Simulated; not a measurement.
# Sc3B: a trial structure relaxed, part 2 of 2

Aim: relax Sc3B from this start, Li3N type (P6/mmm, No. 191), and see where it ends.

DFT r2SCAN, scalar-relativistic, plane waves, PAW.

## Step 4: The relaxation

Input file input.yaml:

```yaml
crystal:
  lattice:
    - [4.4776581668, 0.0, 0.0]
    - [-2.2388290834, 3.8777657219, 0.0]
    - [0.0, 0.0, 4.6608178377]
  atoms:
    - { symbol: Sc, position: [0.0, 0.0, 0.5] }
    - { symbol: Sc, position: [0.3333333333, 0.6666666667, 0.0] }
    - { symbol: Sc, position: [0.6666666667, 0.3333333333, 0.0] }
    - { symbol: B, position: [0.0, 0.0, 0.0] }
basis:
  ecutwfc: 500
kpoints:
  mp_grid: { grid: [12, 12, 10] }
hamiltonian:
  xc: r2scan
scf:
  occupations: { method: gaussian, width: 0.1 }
output:
  forces: true
  stress: true
  eigenvalues: true
relax:
  adjacent_minimum: "off"
  f_tol: 0.01
  max_steps: 80
  cell: { stress_tol: 0.05 }
```

Started as:

```
$ dft run input.yaml --threads 1 --pin off --max-ram 2560MiB --backend cpu --events-out ev --progress --plain --runs-dir out
```

Output:

```text
Warning: RAYON_NUM_THREADS=1 ignored (pool sized by the plan → 1); use --threads N
Engine: dft, aarch64-unknown-linux-gnu
Pseudopotentials: kind: paw
Pseudopotential: Sc, paw, valence charge 11, recommended cutoff 500 eV (meta_gga), Sc.paw
Pseudopotential: B, paw, valence charge 3, recommended cutoff 500 eV (meta_gga), B.paw
Functional definition: r2SCAN
  parameter k0 = 0.174
  parameter k1 = 0.065
  parameter a1 = 4.9479
  exchange = r2scan_x(k0 = k0, k1 = k1, a1 = a1)
  correlation = r2scan_c
Crystal: 4 atoms, lattice volume = 80.927 Å³
Basis set: ecut = 500 eV, 2075 PW (Γ), exchange–correlation on 144×144×144 points (64 copies of the dense FFT grid, shifted against one another)
Bands: 22, of which v1, the nominal top of the filled ones, is band 18 counted from 1 (17 counted from 0)
Symmetry: 24 space group operations
Space group: P6/mmm (ITA 191), of the structure as read, at distance tolerance 4.3e-5 Å
k-points: 114 of 1440
Non-local potential: Sc, projectors of the file, l = 0: 3, l = 1: 2, l = 2: 3, l = 3: 1
Non-local potential: B, projectors of the file, l = 0: 2, l = 1: 2, l = 2: 1
PAW form: soft (Blöchl's): semilocal exchange-correlation on the pseudo side does not see the compensation charge
PAW frozen core: Sc, regenerated for the run's functional (the file was generated under x = pbe(κ = 0.804, μ = 0.2195149727645171), c = pbe(β = 0.06672455060314922))
PAW frozen core: B, regenerated for the run's functional (the file was generated under x = pbe(κ = 0.804, μ = 0.2195149727645171), c = pbe(β = 0.06672455060314922))
PAW one-centre angular grid: Sc, 590 points (default); XC on 160 Gauss nodes
PAW one-centre angular grid: B, 302 points (default); XC on 160 Gauss nodes
Initial density: superposition of atomic densities (neutral atoms: chi_scale 0, normalization atom), corrected by the library's trained network
Initial wavefunctions: pseudopotential atomic-orbital guess
Functional: x = r2scan, c = r2scan; τ floored in thin density (d = 2e-4 eV/Å³)
SCF iter   1: F=—  HF=-6577.530907 eV  |F-HF|=—  |Δ(HF+E_count)|=         —  Δρ=1.24e-2  dr2=1.48e-1  dr2_τ=1.01e-1  ethr=1.77e-3  ⟨swp⟩=4.1  Hψ=10579  notcnv=0
preconditioner: auto → Kerker (q_TF=auto, 2.384 Å⁻¹)  [metal: Δε(μ)=0.004 eV  Ē_g=3.546 eV  σ=0.100 eV  W_gap=0.03  n_scr=20 (ndim 8)  ℏωp=14.3 eV  f_vac=0.000  D(μ)=4.01/eV (n_scr^D=28)]
SCF iter   2: F=—  HF=-6577.595461 eV  |F-HF|=—  |Δ(HF+E_count)|=   6.46e-2  Δρ=5.28e-3  dr2=3.06e-2  dr2_τ=1.21e-3  ethr=4.10e-4  ⟨swp⟩=2.4  Hψ=5453  notcnv=0  defer=5
SCF iter   3: F=—  HF=-6577.591528 eV  |F-HF|=—  |Δ(HF+E_count)|=   3.93e-3  Δρ=1.89e-3  dr2=4.73e-3  dr2_τ=2.68e-4  ethr=8.49e-5  ⟨swp⟩=2.3  Hψ=3981  notcnv=0  defer=5
SCF iter   4: F=—  HF=-6577.591826 eV  |F-HF|=—  |Δ(HF+E_count)|=   2.98e-4  Δρ=1.17e-3  dr2=2.81e-3  dr2_τ=1.16e-4  ethr=1.31e-5  ⟨swp⟩=2.0  Hψ=3156  notcnv=0  defer=5
SCF iter   5: F=—  HF=-6577.591570 eV  |F-HF|=—  |Δ(HF+E_count)|=   2.57e-4  Δρ=2.48e-4  dr2=1.04e-4  dr2_τ=2.09e-6  ethr=7.80e-6  ⟨swp⟩=2.0  Hψ=2933  notcnv=0  defer=5
SCF iter   6: F=—  HF=-6577.591554 eV  |F-HF|=—  |Δ(HF+E_count)|=   1.54e-5  Δρ=8.37e-5  dr2=8.69e-6  dr2_τ=4.61e-7  ethr=2.90e-7  ⟨swp⟩=2.7  Hψ=3967  notcnv=0  defer=5
SCF iter   7: F=—  HF=-6577.591554 eV  |F-HF|=—  |Δ(HF+E_count)|=   5.89e-8  Δρ=3.13e-5  dr2=7.83e-7  dr2_τ=1.48e-8  ethr=2.41e-8  ⟨swp⟩=2.0  Hψ=2819  notcnv=0  defer=5
SCF iter   8: F=-6577.591555 eV  HF=-6577.591555 eV  |F-HF|=3.88e-10  |Δ(HF+E_count)|=   2.41e-7  Δρ=4.81e-6  dr2=2.30e-8  dr2_τ=1.03e-9  ethr=2.78e-10  ⟨swp⟩=3.5  Hψ=10594  notcnv=0
SCF 1 converged in 8 iterations: F = -6577.591555 eV  dr2 = 2.30e-8
relax step   1: F+E_penalty+E_count = -6577.59155453 eV  Δ(F+E_penalty+E_count) = +0.000e0 eV  max|allowed force component| = 4.626e-18 eV/Å  Δτ_max = 0.0000 Å  P = +0.103 GPa  Ω = 80.927 Å³  (8 SCF iters, dr2 threshold 1.00e-7 eV, accepted)
Crystal: 4 atoms, lattice volume = 81.040 Å³
Basis set: ecut = 500 eV, 2087 PW (Γ), exchange–correlation on 144×144×144 points (64 copies of the dense FFT grid, shifted against one another)
Initial density: handed on by an earlier stage of this run
Initial wavefunctions: those handed on with the density
iter 1 solved again at ethr=4.16e-6 eV; its pass at ethr=3.10e-3 eV (dr2=1.50e-3 eV) is discarded
SCF iter   1: F=—  HF=-6577.591766 eV  |F-HF|=—  |Δ(HF+E_count)|=         —  Δρ=8.09e-4  dr2=1.51e-3  dr2_τ=3.81e-4  ethr=4.16e-6  ⟨swp⟩=3.0  Hψ=14517  notcnv=0
preconditioner: auto → Kerker (q_TF=auto, 2.383 Å⁻¹)  [metal: Δε(μ)=0.008 eV  Ē_g=3.456 eV  σ=0.100 eV  W_gap=0.04  n_scr=20 (ndim 8)  ℏωp=14.3 eV  f_vac=0.000  D(μ)=4.46/eV (n_scr^D=52)]
SCF iter   2: F=—  HF=-6577.592108 eV  |F-HF|=—  |Δ(HF+E_count)|=   3.42e-4  Δρ=3.08e-4  dr2=9.20e-5  dr2_τ=2.58e-5  ethr=4.16e-6  ⟨swp⟩=2.0  Hψ=3178  notcnv=0
SCF iter   3: F=—  HF=-6577.592108 eV  |F-HF|=—  |Δ(HF+E_count)|=   3.64e-7  Δρ=1.39e-4  dr2=3.05e-5  dr2_τ=3.69e-7  ethr=2.56e-7  ⟨swp⟩=2.0  Hψ=3109  notcnv=0
SCF iter   4: F=—  HF=-6577.592103 eV  |F-HF|=—  |Δ(HF+E_count)|=   5.21e-6  Δρ=4.10e-5  dr2=3.57e-6  dr2_τ=2.44e-8  ethr=8.47e-8  ⟨swp⟩=2.0  Hψ=3055  notcnv=0
SCF iter   5: F=-6577.592102 eV  HF=-6577.592102 eV  |F-HF|=1.36e-7  |Δ(HF+E_count)|=   6.11e-7  Δρ=1.00e-5  dr2=2.39e-7  dr2_τ=4.42e-9  ethr=8.52e-10  ⟨swp⟩=3.6  Hψ=10449  notcnv=0
SCF 2 converged in 5 iterations: F = -6577.592102 eV  dr2 = 2.39e-7
relax step   2: F+E_penalty+E_count = -6577.59210219 eV  Δ(F+E_penalty+E_count) = -5.477e-4 eV  max|allowed force component| = 7.401e-17 eV/Å  Δτ_max = 0.0000 Å  P = +0.035 GPa  Ω = 81.040 Å³  energy of the carried Pulay correction = -4.829e-5 eV  (5 SCF iters, dr2 threshold 3.07e-7 eV, accepted)
Crystal: 4 atoms, lattice volume = 81.100 Å³
iter 1 solved again at ethr=1.09e-7 eV; its pass at ethr=3.10e-3 eV (dr2=3.93e-5 eV) is discarded
SCF iter   1: F=—  HF=-6577.592065 eV  |F-HF|=—  |Δ(HF+E_count)|=         —  Δρ=1.19e-4  dr2=3.86e-5  dr2_τ=1.49e-5  ethr=1.09e-7  ⟨swp⟩=2.6  Hψ=14344  notcnv=0
preconditioner: auto → Kerker (q_TF=auto, 2.383 Å⁻¹)  [metal: Δε(μ)=0.006 eV  Ē_g=3.450 eV  σ=0.100 eV  W_gap=0.03  n_scr=20 (ndim 8)  ℏωp=14.3 eV  f_vac=0.000  D(μ)=4.46/eV (n_scr^D=52)]
SCF iter   2: F=—  HF=-6577.592091 eV  |F-HF|=—  |Δ(HF+E_count)|=   2.57e-5  Δρ=5.52e-5  dr2=5.32e-6  dr2_τ=4.97e-7  ethr=1.07e-7  ⟨swp⟩=2.0  Hψ=3139  notcnv=0
SCF iter   3: F=—  HF=-6577.592085 eV  |F-HF|=—  |Δ(HF+E_count)|=   5.69e-6  Δρ=2.69e-5  dr2=2.10e-6  dr2_τ=3.03e-8  ethr=1.48e-8  ⟨swp⟩=2.0  Hψ=3030  notcnv=0
SCF iter   4: F=—  HF=-6577.592085 eV  |F-HF|=—  |Δ(HF+E_count)|=   4.32e-7  Δρ=8.80e-6  dr2=1.51e-7  dr2_τ=3.59e-9  ethr=5.83e-9  ⟨swp⟩=2.0  Hψ=3163  notcnv=0
SCF iter   5: F=—  HF=-6577.592085 eV  |F-HF|=—  |Δ(HF+E_count)|=   2.38e-8  Δρ=2.68e-6  dr2=1.18e-8  dr2_τ=6.52e-10  ethr=4.19e-10  ⟨swp⟩=2.0  Hψ=2945  notcnv=0
SCF iter   6: F=-6577.592085 eV  HF=-6577.592085 eV  |F-HF|=1.64e-11  |Δ(HF+E_count)|=   1.16e-9  Δρ=7.17e-7  dr2=5.24e-10  dr2_τ=1.68e-11  ethr=2.14e-11  ⟨swp⟩=4.0  Hψ=7731  notcnv=0
SCF 3 converged in 6 iterations: F = -6577.592085 eV  dr2 = 5.24e-10
relax step   3: F+E_penalty+E_count = -6577.59208463 eV  Δ(F+E_penalty+E_count) = +1.756e-5 eV  max|allowed force component| = 7.401e-17 eV/Å  Δτ_max = 0.0000 Å  P = -0.015 GPa  Ω = 81.100 Å³  energy of the carried Pulay correction = -7.418e-5 eV  (6 SCF iters, dr2 threshold 7.72e-9 eV, accepted)
Initial wavefunctions: pseudopotential atomic-orbital guess (no wavefunctions were taken with the density)
iter 1 solved again at ethr=2.14e-8 eV; its pass at ethr=3.10e-3 eV (dr2=7.70e-6 eV) is discarded
SCF iter   1: F=—  HF=-6577.592161 eV  |F-HF|=—  |Δ(HF+E_count)|=         —  Δρ=9.29e-6  dr2=7.49e-9  dr2_τ=7.58e-8  ethr=2.14e-8  ⟨swp⟩=3.8  Hψ=18780  notcnv=0
preconditioner: auto → Kerker (q_TF=auto, 2.383 Å⁻¹)  [metal: Δε(μ)=0.007 eV  Ē_g=3.450 eV  σ=0.100 eV  W_gap=0.04  n_scr=20 (ndim 8)  ℏωp=14.3 eV  f_vac=0.000  D(μ)=4.46/eV (n_scr^D=52)]
SCF iter   2: F=—  HF=-6577.592160 eV  |F-HF|=—  |Δ(HF+E_count)|=   1.09e-6  Δρ=4.90e-6  dr2=2.34e-9  dr2_τ=3.53e-9  ethr=2.08e-11  ⟨swp⟩=2.2  Hψ=4090  notcnv=0
SCF iter   3: F=—  HF=-6577.592160 eV  |F-HF|=—  |Δ(HF+E_count)|=   1.45e-8  Δρ=6.00e-7  dr2=4.93e-10  dr2_τ=3.64e-11  ethr=6.51e-12  ⟨swp⟩=2.0  Hψ=4452  notcnv=0
SCF iter   4: F=-6577.592160 eV  HF=-6577.592160 eV  |F-HF|=7.28e-12  |Δ(HF+E_count)|=  1.91e-11  Δρ=1.92e-7  dr2=3.86e-11  dr2_τ=3.19e-12  ethr=1.00e-12  ⟨swp⟩=3.2  Hψ=8627  notcnv=0
SCF 4 converged in 4 iterations: F = -6577.592160 eV  dr2 = 3.86e-11
relax step   4: F+E_penalty+E_count = -6577.59216022 eV  Δ(F+E_penalty+E_count) = -7.559e-5 eV  max|allowed force component| = 9.252e-17 eV/Å  Δτ_max = 0.0000 Å  P = -0.015 GPa  Ω = 81.100 Å³  stress off target by 1.90e-2 GPa  SCF on the basis re-selected at this cell (its energy is not comparable with the rows above)  (4 SCF iters)
basis re-selected at this cell: Δ(F+E_penalty+E_count) = -7.559e-5 eV, ΔP = +0.001 GPa vs the last step (what re-selecting the basis moved, of the pressure what is left beyond the Pulay correction that the steps carried, after the strain that the cell walked since its last selection, with what the two solves' SCF thresholds leave and, on support functions, any second-order correction that the steps lacked; it is no measure of the basis error at this ecutwfc). This SCF's stress stands 1.90e-2 GPa from its target on what of the cell is left free (relax.cell.stress_tol is 5.00e-2 GPa) and its largest allowed force component is 9.25e-17 eV/Å (relax.f_tol is 1.00e-2 eV/Å): within both
SCF converged after 4 iterations
Free energy (F): -6577.592160 eV
Harris-Foulkes:  -6577.592160 eV  (|F-HF|=7.28e-12)
Internal energy: -6577.569876 eV  (E = F + TS)
E sigma→0 (E₀):  -6577.581018 eV
Entropy (-TS):   -0.022285 eV (-5.571 meV/atom)
Fermi energy:    9.024446 eV
--- Per-component energies (eV) ---
  E_band       = -539.305064
  E_kinetic    = 831.129424
  E_local      = -2774.928783  (includes V_loc(G=0)·N_el)
  E_nonlocal   = 259.162486
  E_hartree    = 975.327505
  E_xc         = -332.026165
  E_vxc        = -466.152084  (∫ρ·V_xc dr)
  E_paw        = -2973.178462  (= ΣΔE_a)
  E_vpaw       = -369.116175  (= ΣTr[D̂ρ^β])
  E_aug_tail   = 0.000014  (compensation charges beyond the density's cutoff)
  E_vtau       = 29.944934  (kinetic-family band-sum trace: ∫τ·v_τ [+ j·A + Jᵃ·Aᵃ] dr)
  E_ewald      = -2562.321977
  E_core_change = -0.733918  (= ΣΔE_core)
  E_smearing   = -0.022285  (= −TS)
  E_closure    = 0.000000  (closes the sum)
  Σ components = -6577.592160   (vs F -6577.592160, Δ=0.00e0)
--- Forces (eV/Å), atoms counted from 1 ---
  atom   1  Sc     0.00000000    -0.00000000     0.00000000
  atom   2  Sc     0.00000000    -0.00000000     0.00000000
  atom   3  Sc     0.00000000     0.00000000     0.00000000
  atom   4  B      0.00000000     0.00000000     0.00000000
  max |Σ_I F_I| component: 1.85e-17 eV/Å
--- Stress (GPa, compression-positive) ---
       -0.012378       0.000000       0.000000
        0.000000      -0.012378       0.000000
        0.000000       0.000000      -0.018987
  P = ⅓ Tr σ = -0.0146 GPa (-0.146 kbar)
--- Band table (eV; the first three rows and the last of 114) ---
  k-point 0: bands = ["-42.6227", "-42.5793", "-42.2305", "-20.7027", "-20.7027", "-20.2629", "-20.2629", "-20.2271", "-20.0210", "-19.8180", "-19.7461", "-19.7461", "0.9980", "6.6671", "6.9788", "6.9788", "8.7299", "10.0621", "10.0621", "10.1859", "10.1859", "10.4099"]
  k-point 1: bands = ["-42.6218", "-42.5802", "-42.2305", "-20.7026", "-20.7026", "-20.2623", "-20.2623", "-20.2227", "-20.0266", "-19.8183", "-19.7466", "-19.7466", "1.0589", "6.6452", "6.9339", "6.9339", "8.5661", "9.7599", "9.7599", "10.4665", "10.4665", "10.5153"]
  k-point 2: bands = ["-42.6191", "-42.5829", "-42.2305", "-20.7025", "-20.7025", "-20.2607", "-20.2607", "-20.2095", "-20.0427", "-19.8190", "-19.7481", "-19.7481", "1.2303", "6.4994", "6.8246", "6.8246", "8.3179", "9.4429", "9.4429", "10.7008", "10.7008", "10.7996"]
  k-point 113: bands = ["-42.5930", "-42.4219", "-42.4219", "-20.8796", "-20.2773", "-20.2773", "-20.2319", "-20.2319", "-20.1169", "-19.9578", "-19.9578", "-19.5846", "2.6777", "6.0903", "6.7283", "6.7283", "8.4811", "8.4811", "9.9205", "9.9758", "10.0177", "10.0177"]
--- Relaxed structure (3 steps of the walk, 3 accepted, 1 SCFs on fresh bases) ---
  F+E_penalty+E_count = -6577.59216022 eV   max|allowed force component| = 9.252e-17 eV/Å   (the final SCF, on the basis selected at the relaxed cell)
  cell:  # Å, volume = 81.1002 Å³
    - [4.488084573255834, 0.0, 0.0]
    - [-2.244042286627917, 3.886795254772593, 0.0]
    - [0.0, 0.0, 4.649105740894014]
  atoms:
    - { symbol: Sc, position: [1.9059005759802012e-35, -4.656184649483269e-35, 0.49999999999999994] }
    - { symbol: Sc, position: [0.33333333333333326, 0.6666666666666666, 0.0] }
    - { symbol: Sc, position: [0.6666666666666665, 0.33333333333333326, 0.0] }
    - { symbol: B, position: [-6.075752827347508e-36, 1.965944629781825e-35, 0.0] }
```

It took 89 s on 1 thread of Arm Neoverse V2, shared host; peak memory 0.7 GiB.

The steps of the relaxation:

```csv
step,E - E(step 1) (eV/cell),largest force component (eV/Å),pressure (GPa),volume (Å³)
1,0.0000,0.0000,0.10,80.93
2,-0.0005,0.0000,0.04,81.04
3,-0.0005,0.0000,-0.02,81.10
4,-0.0006,0.0000,-0.01,81.10
```

Step 1 is the start. Step 4 repeats the geometry before it on a plane-wave basis chosen anew for that cell, so its energy need not be comparable with the rows above.

|  | before | after | change |
| --- | --- | --- | --- |
| a (Å) | 4.478 | 4.488 | +0.2 % |
| b (Å) | 4.478 | 4.488 | +0.2 % |
| c (Å) | 4.661 | 4.649 | -0.3 % |
| volume (Å³/atom) | 20.23 | 20.28 | +0.2 % |
| shortest distance (Å) | 2.330 | 2.325 | -0.3 % |
| space group (0.01 Å) | P6/mmm | P6/mmm | same |

Forces and stress were held to the start's 24 operations: a distortion of lower symmetry was not tested.

## Step 5: Variant: f_tol 0.02, max_displacement 0.5

input.yaml: that of step 4 with these lines changed.

```diff
@@ -20,8 +20,9 @@
   forces: true
+  eigenvalues: true
   stress: true
-  eigenvalues: true
 relax:
   adjacent_minimum: "off"
-  f_tol: 0.01
+  f_tol: 0.02
   max_steps: 80
   cell: { stress_tol: 0.05 }
+  max_displacement: 0.5
```

Started as:

```
$ dft run input.yaml --threads 1 --pin off --max-ram 2560MiB --backend cpu --events-out ev --progress --plain --runs-dir out
```

Output, shortened:

```text
Warning: RAYON_NUM_THREADS=1 ignored (pool sized by the plan → 1); use --threads N
[...]
Pseudopotentials: kind: paw
Pseudopotential: Sc, paw, valence charge 11, recommended cutoff 500 eV (meta_gga), Sc.paw
Pseudopotential: B, paw, valence charge 3, recommended cutoff 500 eV (meta_gga), B.paw
Functional definition: r2SCAN
[...]
Crystal: 4 atoms, lattice volume = 80.927 Å³
Basis set: ecut = 500 eV, 2075 PW (Γ), exchange–correlation on 144×144×144 points (64 copies of the dense FFT grid, shifted against one another)
Bands: 22, of which v1, the nominal top of the filled ones, is band 18 counted from 1 (17 counted from 0)
Symmetry: 24 space group operations
Space group: P6/mmm (ITA 191), of the structure as read, at distance tolerance 4.3e-5 Å
k-points: 114 of 1440
[...]
  atom   4  B      0.00000000     0.00000000     0.00000000
[...]
--- Stress (GPa, compression-positive) ---
       -0.012378       0.000000       0.000000
        0.000000      -0.012378       0.000000
        0.000000       0.000000      -0.018987
  P = ⅓ Tr σ = -0.0146 GPa (-0.146 kbar)
--- Band table (eV; the first three rows and the last of 114) ---
[... band rows left out ...]
[...]
--- Relaxed structure (3 steps of the walk, 3 accepted, 1 SCFs on fresh bases) ---
  F+E_penalty+E_count = -6577.59216022 eV   max|allowed force component| = 9.252e-17 eV/Å   (the final SCF, on the basis selected at the relaxed cell)
  cell:  # Å, volume = 81.1002 Å³
    - [4.488084573255834, 0.0, 0.0]
    - [-2.244042286627917, 3.886795254772593, 0.0]
    - [0.0, 0.0, 4.649105740894014]
  atoms:
    - { symbol: Sc, position: [1.9059005759802012e-35, -4.656184649483269e-35, 0.49999999999999994] }
    - { symbol: Sc, position: [0.33333333333333326, 0.6666666666666666, 0.0] }
    - { symbol: Sc, position: [0.6666666666666665, 0.33333333333333326, 0.0] }
    - { symbol: B, position: [-6.075752827347508e-36, 1.965944629781825e-35, 0.0] }
```

Run time: 89 s. Hardware: 1 thread of Arm Neoverse V2, shared host; peak memory 0.7 GiB.

```csv
run,ending,energy change,pressure (GPa),gap (eV),force (eV/Å),cycles,time
step 4,converged,0,0.0,0.00,0.00,-,89 s
variant,converged,0.0 meV/atom,0.0,0.00,0.00,-,89 s
```

Energy and cycle count are those of the reference, so the change (convergence setting and walk settings) left the result and the number of cycles as they were.

## Step 6: Results

The summary covers parts 1 to 2. Changes of volume or cell count from the first structure of part 1.

| quantity | value |
| --- | --- |
| cell | a = 4.488 Å, b = 4.488 Å, c = 4.649 Å, α = 90.00°, β = 90.00°, γ = 120.00° |
| space group | P6/mmm (No. 191) |
| volume | 20.28 Å³/atom |
| gap on the mesh | none (metal) |

**Reading.** The space group stayed P6/mmm, and from the first guess the volume went from 16.85 to 20.28 Å³/atom.
